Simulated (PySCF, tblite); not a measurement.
# C4H12BCl2Ga: geometry, infrared bands and NMR shifts

Aim: predict the infrared bands and NMR shifts of C4H12BCl2Ga (`CCC[B@H-]1[Cl+][Ga@H-]([CH3])[Cl+]1`).

The runs use tblite 0.8.0 and PySCF 2.14.0, with density-fitted response routines of our own; the level of theory stands in each step. All values are computed, except where a source is named. Atoms are numbered from 0 throughout.

**1. The starting structure**

20 atoms, charge 0, multiplicity 1; geometry from: force field or distance geometry start.

Bonds of the start (Å): C0–C1 1.52, C1–C2 1.52, C2–B3 1.58, B3–Cl4 1.87, Cl4–Ga5 2.18, Ga5–C6 1.98, Ga5–Cl7 2.15, Cl7–B3 1.85, C0–H8 1.12, C0–H9 1.11, C0–H10 1.11, C1–H11 1.10, C1–H12 1.11, C2–H13 1.09, C2–H14 1.11, B3–H15 1.16, Ga5–H16 1.61, C6–H17 1.11, C6–H18 1.13, C6–H19 1.10.

**2. Geometry optimisation with GFN2-xTB**

Job settings and geometry (Å):

```
{"job": {"kind": "relax", "xc": "GFN2-xTB", "basis": "xTB"}, "charge": 0, "multiplicity": 1}
C     -3.588700     0.303700     0.318900
C     -2.257800     0.016300    -0.357100
C     -1.185500     0.386700     0.656100
B      0.282600     0.158200     0.121800
Cl     1.425000     0.407300     1.577100
Ga     2.824500    -0.973000     0.628900
C      3.909100    -0.051000    -0.743900
Cl     0.837000    -1.607900     0.094600
H     -4.152400    -0.642600     0.493500
H     -3.405900     0.746200     1.321800
H     -4.192300     1.044000    -0.252600
H     -2.213200    -1.028100    -0.696900
H     -2.186400     0.752500    -1.178900
H     -1.337900     1.429600     0.941100
H     -1.343100    -0.234700     1.556900
H      0.584600     0.719400    -0.844400
H      3.630500    -1.888100     1.676300
H      4.246400    -0.725100    -1.558400
H      4.793200     0.421500    -0.226300
H      3.325100     0.775700    -1.170500
```

Command:

```
$ OMP_NUM_THREADS=1 python probes_run.py task.json out
```

This one command runs all jobs of the session in turn.

Log:

```text
step      E/eV     max force
  0    -715.59887    2.954
  1    -715.92907    1.947
  2    -716.19306    0.680
  3    -716.24600    0.425
  4    -716.28670    0.386
  5    -716.31069    0.438
  6    -716.33486    0.400
  7    -716.35225    0.316
  8    -716.36455    0.386
  9    -716.37507    0.414
 10    -716.38739    0.314
 11    -716.39956    0.229
 12    -716.40976    0.200
 13    -716.41745    0.237
 14    -716.42391    0.249
 15    -716.43019    0.197
 16    -716.43592    0.155
 17    -716.44056    0.153
 18    -716.44454    0.151
 19    -716.44852    0.154
 20    -716.45219    0.142
 21    -716.45508    0.108
 22    -716.45750    0.117
 23    -716.46039    0.123
 24    -716.46449    0.160
 25    -716.46955    0.204
 26    -716.47457    0.191
 27    -716.47907    0.146
 28    -716.48344    0.134
 29    -716.48860    0.179
 30    -716.49447    0.174
 31    -716.49956    0.173
 32    -716.50359    0.147
 33    -716.50757    0.139
 34    -716.51185    0.163
 35    -716.51638    0.143
 36    -716.52096    0.203
 37    -716.52550    0.189
 38    -716.53012    0.153
 39    -716.53507    0.150
 40    -716.54089    0.230
 41    -716.54638    0.309
 42    -716.55330    0.464
 43    -716.56153    0.296
 44    -716.57188    0.138
 45    -716.57560    0.200
 46    -716.58186    0.232
 47    -716.58960    0.143
 48    -716.59424    0.130
 49    -716.59762    0.145
 50    -716.60144    0.162
 51    -716.60599    0.180
 52    -716.61166    0.169
 53    -716.61717    0.154
 54    -716.62175    0.140
 55    -716.62477    0.136
 56    -716.62797    0.120
 57    -716.63018    0.119
 58    -716.63183    0.086
 59    -716.63291    0.065
 60    -716.63405    0.059
 61    -716.63491    0.057
 62    -716.63555    0.047
 63    -716.63615    0.056
 64    -716.63695    0.068
 65    -716.63804    0.074
 66    -716.63938    0.083
 67    -716.64077    0.079
 68    -716.64218    0.081
 69    -716.64365    0.076
 70    -716.64500    0.071
 71    -716.64614    0.074
 72    -716.64722    0.078
 73    -716.64855    0.085
 74    -716.65010    0.070
 75    -716.65148    0.072
 76    -716.65248    0.076
 77    -716.65340    0.084
 78    -716.65462    0.075
 79    -716.65646    0.078
 80    -716.65812    0.069
 81    -716.65921    0.067
 82    -716.66004    0.061
 83    -716.66089    0.059
 84    -716.66169    0.058
 85    -716.66229    0.045
 86    -716.66271    0.051
 87    -716.66309    0.050
 88    -716.66353    0.050
 89    -716.66401    0.045
 90    -716.66451    0.050
 91    -716.66507    0.067
 92    -716.66588    0.068
 93    -716.66714    0.075
 94    -716.66888    0.097
 95    -716.67093    0.108
 96    -716.67263    0.086
 97    -716.67458    0.108
 98    -716.67679    0.121
 99    -716.67988    0.112
100    -716.68285    0.130
101    -716.68522    0.108
102    -716.68674    0.141
103    -716.68687    0.199
104    -716.69013    0.126
105    -716.69142    0.070
106    -716.69351    0.057
107    -716.69532    0.068
108    -716.69613    0.072
109    -716.69738    0.075
110    -716.69826    0.070
111    -716.69940    0.060
112    -716.70020    0.048
113    -716.70063    0.040
114    -716.70081    0.033
115    -716.70095    0.027
116    -716.70112    0.027
117    -716.70130    0.024
118    -716.70148    0.029
119    -716.70167    0.029
120    -716.70186    0.032
121    -716.70209    0.031
122    -716.70237    0.033
123    -716.70268    0.040
124    -716.70296    0.035
125    -716.70321    0.032
126    -716.70343    0.038
127    -716.70369    0.036
128    -716.70399    0.031
129    -716.70430    0.036
130    -716.70462    0.040
131    -716.70496    0.037
132    -716.70527    0.034
133    -716.70559    0.035
134    -716.70589    0.035
135    -716.70628    0.045
136    -716.70675    0.063
137    -716.70728    0.057
138    -716.70782    0.060
139    -716.70837    0.062
140    -716.70889    0.049
141    -716.70944    0.060
142    -716.70994    0.057
143    -716.71055    0.052
144    -716.71099    0.050
145    -716.71160    0.052
146    -716.71212    0.048
147    -716.71265    0.053
148    -716.71320    0.050
149    -716.71384    0.057
150    -716.71444    0.055
151    -716.71475    0.046
152    -716.71506    0.072
153    -716.71548    0.038
154    -716.71591    0.025
155    -716.71625    0.036
156    -716.71652    0.037
157    -716.71671    0.031
158    -716.71685    0.023
159    -716.71695    0.018
160    -716.71700    0.016
161    -716.71702    0.009
```

Relaxation path: (not every step is listed)

```csv
step,energy from step 0 (eV),largest force (eV/Å)
0,0.0000,2.9542
1,-0.3302,1.9472
2,-0.5942,0.6798
3,-0.6471,0.4254
4,-0.6878,0.3862
5,-0.7118,0.4384
6,-0.7360,0.3998
7,-0.7534,0.3157
8,-0.7657,0.3859
22,-0.8586,0.1168
36,-0.9221,0.2031
50,-1.0026,0.1620
64,-1.0381,0.0676
78,-1.0557,0.0749
92,-1.0670,0.0680
106,-1.0946,0.0574
120,-1.1030,0.0322
134,-1.1070,0.0354
148,-1.1143,0.0496
156,-1.1176,0.0370
157,-1.1178,0.0309
158,-1.1180,0.0232
159,-1.1181,0.0185
160,-1.1181,0.0163
161,-1.1182,0.0095
```

Close pairs (by a distance rule), those that changed most:

```csv
bond,before (Å),after (Å),change (Å)
Ga5–Cl7,2.154,2.293,+0.139
Cl4–Ga5,2.182,2.295,+0.113
B3–Cl7,1.851,1.899,+0.048
Ga5–H16,1.608,1.563,-0.044
Ga5–C6,1.978,2.018,+0.040
C6–H18,1.128,1.093,-0.036
B3–Cl4,1.867,1.898,+0.032
C2–B3,1.579,1.609,+0.031
```

The end geometry stands in the next job.

**3. Vibrational analysis with GFN2-xTB**

Job settings and geometry (Å):

```
{"job": {"kind": "ir", "xc": "GFN2-xTB", "basis": "xTB"}, "charge": 0, "multiplicity": 1}
C     -3.474074    -0.286216     0.641047
C     -2.318874     0.205879    -0.222555
C     -1.084053     0.550964     0.617043
B      0.161972     1.087831    -0.248682
Cl     1.631283     1.360331     0.922246
Ga     2.399604    -0.712915     0.306633
C      4.282268    -0.628342    -0.415046
Cl     0.825025    -0.335895    -1.316432
H     -3.183492    -1.176906     1.194090
H     -3.768370     0.479609     1.355505
H     -4.336750    -0.532113     0.026268
H     -2.058725    -0.564641    -0.951985
H     -2.630033     1.092303    -0.778862
H     -1.377635     1.301475     1.356575
H     -0.793750    -0.345705     1.183563
H      0.011828     2.042190    -0.921636
H      1.768204    -1.735957     1.305552
H      4.574370    -1.541879    -0.937701
H      5.019770    -0.449740     0.370996
H      4.346283     0.200405    -1.128440
```

Log:

```text
mode    cm-1     km/mol
  1      31.1      0.22
  2      39.8      0.01
  3      67.7      0.08
  4      76.9      0.08
  5      91.3      0.19
  6     108.1      1.67
  7     133.8      0.36
  8     177.0     15.36
  9     220.6     23.29
 10     235.6      0.39
 11     264.9     13.38
 12     279.2      2.95
 13     312.3     19.95
 14     405.4      2.83
 15     448.0     16.37
 16     477.5     98.08
 17     516.9     54.26
 18     525.8    133.29
 19     573.6     16.37
 20     633.9    130.80
 21     677.3    197.88
 22     771.4     17.27
 23     851.8      0.26
 24     908.8      7.98
 25     960.4      5.78
 26     968.9    110.18
 27    1018.4     48.85
 28    1079.4     39.96
 29    1092.7     15.12
 30    1120.5     37.83
 31    1235.0      0.76
 32    1271.0     10.83
 33    1284.4      2.39
 34    1286.0      7.03
 35    1356.9      9.96
 36    1415.2      1.47
 37    1435.0      0.05
 38    1445.4      1.13
 39    1487.1      4.12
 40    1499.0      0.71
 41    1505.3      2.72
 42    1506.7      1.10
 43    1638.5    346.12
 44    2583.4     65.00
 45    2885.2     60.36
 46    2921.8     20.20
 47    2954.0     18.70
 48    2959.2      9.72
 49    2960.3     10.52
 50    2970.5     62.98
 51    2985.0     30.57
 52    3029.5     54.70
 53    3031.8     50.07
 54    3037.3     34.39
```

Which atoms move in the most intense modes:

```csv
cm⁻¹,km/mol,atoms
478,98.1,"B3 39 %, H16 38 %"
526,133.3,H16 80 %
634,130.8,"H18 37 %, H17 35 %, C6 17 %"
677,197.9,"H19 40 %, C6 16 %, H16 16 %, H17 14 %"
969,110.2,H15 88 %
1638,346.1,H16 98 %
2583,65.0,H15 92 %
2970,63.0,"H11 53 %, H13 21 %, H12 17 %"
```

**4. NMR shieldings: PBE0/pcSseg-1**

Settings changed since step 3:

```diff
@@ -1,2 +1,2 @@
-{"job": {"kind": "ir", "xc": "GFN2-xTB", "basis": "xTB"}, "charge": 0, "multiplicity": 1}
+{"job": {"kind": "nmr", "xc": "PBE0", "basis": "pcSseg-1"}, "charge": 0, "multiplicity": 1}
 C     -3.474074    -0.286216     0.641047
```

With the program's defaults for keys left out, this is: GIAO PBE0/pcSseg-1 NMR shielding, non-relativistic, gas phase.

Log:

```text
coarse grid: 75616 points
cycle   1  E = -3028.6594734722  dE =  8.250e-02  |g| = 1.077e+00  |ddm| = 3.969e+00
cycle   2  E = -3028.5805646091  dE =  7.891e-02  |g| = 1.285e+00  |ddm| = 1.456e+00
cycle   3  E = -3028.7919698994  dE = -2.114e-01  |g| = 7.469e-02  |ddm| = 8.985e-01
cycle   4  E = -3028.7927316542  dE = -7.618e-04  |g| = 2.661e-02  |ddm| = 8.386e-02
cycle   5  E = -3028.7929016677  dE = -1.700e-04  |g| = 4.279e-03  |ddm| = 2.697e-02
cycle   6  E = -3028.7929058445  dE = -4.177e-06  |g| = 1.387e-03  |ddm| = 5.338e-03
final grid: 157288 points
cycle   7  E = -3028.7929127290  dE =  4.289e-08  |g| = 1.554e-03  |ddm| = 3.853e-03
cycle   8  E = -3028.7929124365  dE =  2.925e-07  |g| = 1.868e-03  |ddm| = 3.372e-03
cycle   9  E = -3028.7929133459  dE = -9.094e-07  |g| = 1.223e-04  |ddm| = 1.799e-03
cycle  10  E = -3028.7929133496  dE = -3.705e-09  |g| = 1.668e-05  |ddm| = 1.461e-04
cycle  11  E = -3028.7929133497  dE = -6.230e-11  |g| = 4.251e-06  |ddm| = 1.688e-05
converged SCF energy = -3028.7929133497

GIAO shielding tensors (ppm)
atom      isotropic    diamagn.    paramagn.     s11        s22        s33       span
  0 C      166.902     244.232     -77.329    153.555    159.371    187.782     34.228
  1 C      163.512     246.854     -83.342    154.876    163.481    172.180     17.304
  2 C      150.353     252.973    -102.620    133.239    145.922    171.898     38.659
  3 B       94.910     188.909     -93.999     80.707     99.454    104.570     23.864
  4 Cl     887.925    1151.151    -263.226    713.759    954.653    995.363    281.604
  5 Ga    1392.241    2639.718   -1247.477   1169.638   1249.524   1757.561    587.923
  6 C      184.344     253.314     -68.970    174.313    182.147    196.572     22.259
  7 Cl     895.240    1151.733    -256.494    733.549    952.438    999.733    266.184
  8 H       30.730      29.001       1.729     26.382     29.645     36.164      9.782
  9 H       30.691      27.950       2.741     26.522     28.761     36.791     10.269
 10 H       30.350      26.587       3.763     25.461     27.371     38.218     12.758
 11 H       30.375      32.486      -2.111     24.338     32.534     34.251      9.913
 12 H       30.405      31.067      -0.663     24.788     30.276     36.150     11.362
 13 H       30.626      33.427      -2.802     25.632     31.483     34.762      9.130
 14 H       30.513      34.096      -3.583     26.170     31.248     34.120      7.950
 15 H       27.645      30.760      -3.115     25.271     26.867     30.796      5.525
 16 H       25.753      29.144      -3.391     18.945     21.864     36.450     17.505
 17 H       31.225      28.783       2.442     26.398     27.784     39.491     13.093
 18 H       31.224      27.826       3.398     26.397     27.857     39.419     13.022
 19 H       30.965      31.150      -0.185     25.674     29.656     37.566     11.892
```

Run time: 1.7 min. Hardware: 1 thread of Arm Neoverse N1, shared host; peak memory 1 GiB.

Shifts follow as δ = σ(reference) − σ, with reference shieldings (ppm) from runs at the same level and on the same kind of geometry: 1H TMS 31.72, 13C TMS 186.9, 11B BF3·OEt2 100.1, 35Cl HCl 950. The references are single molecules in the gas phase. Atoms listed in one row are averaged.

```csv
atoms,environment,σ (ppm),δ (ppm)
C2,sp3 CH2 bonded to B,150.4,36.6
C1,sp3 CH2,163.5,23.4
C0,methyl carbon,166.9,20.0
C6,methyl carbon bonded to Ga,184.3,2.6
H16,"hydrogen on a Ga bonded to C, 2 Cl, in a 4-membered ring",25.75,5.96
H15,"hydrogen on a boron bonded to C, 2 Cl, in a 4-membered ring",27.64,4.07
"H11, H12",hydrogen on an sp3 CH2,30.39,1.33
"H13, H14",hydrogen on an sp3 CH2 bonded to B,30.57,1.15
"H8, H9, H10",hydrogen on a methyl carbon,30.59,1.13
"H17, H18, H19",hydrogen on a methyl carbon bonded to Ga,31.14,0.58
B3,"boron bonded to C, 2 Cl, H, in a 4-membered ring",94.9,5.2
"Cl4, Cl7","chlorine bonded to B, Ga, in a 4-membered ring",892,58
Ga5,"Ga bonded to C, 2 Cl, H, in a 4-membered ring",1392,–
```

Charges from the same density, by scheme (e):

```csv
atoms,Mulliken,IAO,Hirshfeld,ESP fit
C0,-0.25,-0.41,-0.12,-0.47
C1,-0.29,-0.24,-0.07,0.35
C2,-0.39,-0.38,-0.16,-0.23
B3,0.17,-0.06,0.05,0.01
"Cl4, Cl7",-0.25,-0.04,0.02,-0.12
Ga5,0.68,0.61,0.39,0.70
C6,-0.67,-0.71,-0.24,-0.68
```

Mayer bond orders: C0–C1 1.07, C1–C2 1.03, C2–B3 1.00, B3–Cl4 0.63, Cl4–Ga5 0.49, Ga5–C6 0.95, Ga5–Cl7 0.49, Cl7–B3 0.65.

**5. What came out**

| quantity | value |
| --- | --- |
| strongest single infrared mode (GFN2-xTB) | 1638 cm⁻¹, 346 km/mol |
| zero-point energy (GFN2-xTB) | 94.0 kcal/mol |
| 13C shifts against TMS (PBE0/pcSseg-1) | 36.6, 23.4, 20.0, 2.6 ppm |
| 1H shifts against TMS (PBE0/pcSseg-1, means over atoms taken as alike) | 5.96, 4.07, 1.33, 1.15, 1.13, 0.58 ppm |
| 11B shifts against BF3·OEt2 (PBE0/pcSseg-1) | 5.2 ppm |
| 35Cl shifts against HCl (PBE0/pcSseg-1, means over atoms taken as alike) | 58 ppm |
| shieldings of Ga (PBE0/pcSseg-1) | Ga5 1392.2 ppm |

**Reading.** Over 161 steps the energy fell by 1.118 eV; of the close pairs, Ga5–Cl7 changed most, 2.154 to 2.293 Å. No mode is imaginary among the 54: a minimum at this level. The strongest single mode, at 1638 cm⁻¹, moves mainly H16. GFN2-xTB is a fitted tight-binding method: band positions and strengths are rough. Its intensities can rank the bands wrongly. At PBE0/pcSseg-1: The largest span, 588 ppm, is at Ga5, where the paramagnetic term is -1247 ppm. Spin-orbit coupling is left out, which matters for shieldings and couplings at and beside the heavy atoms.
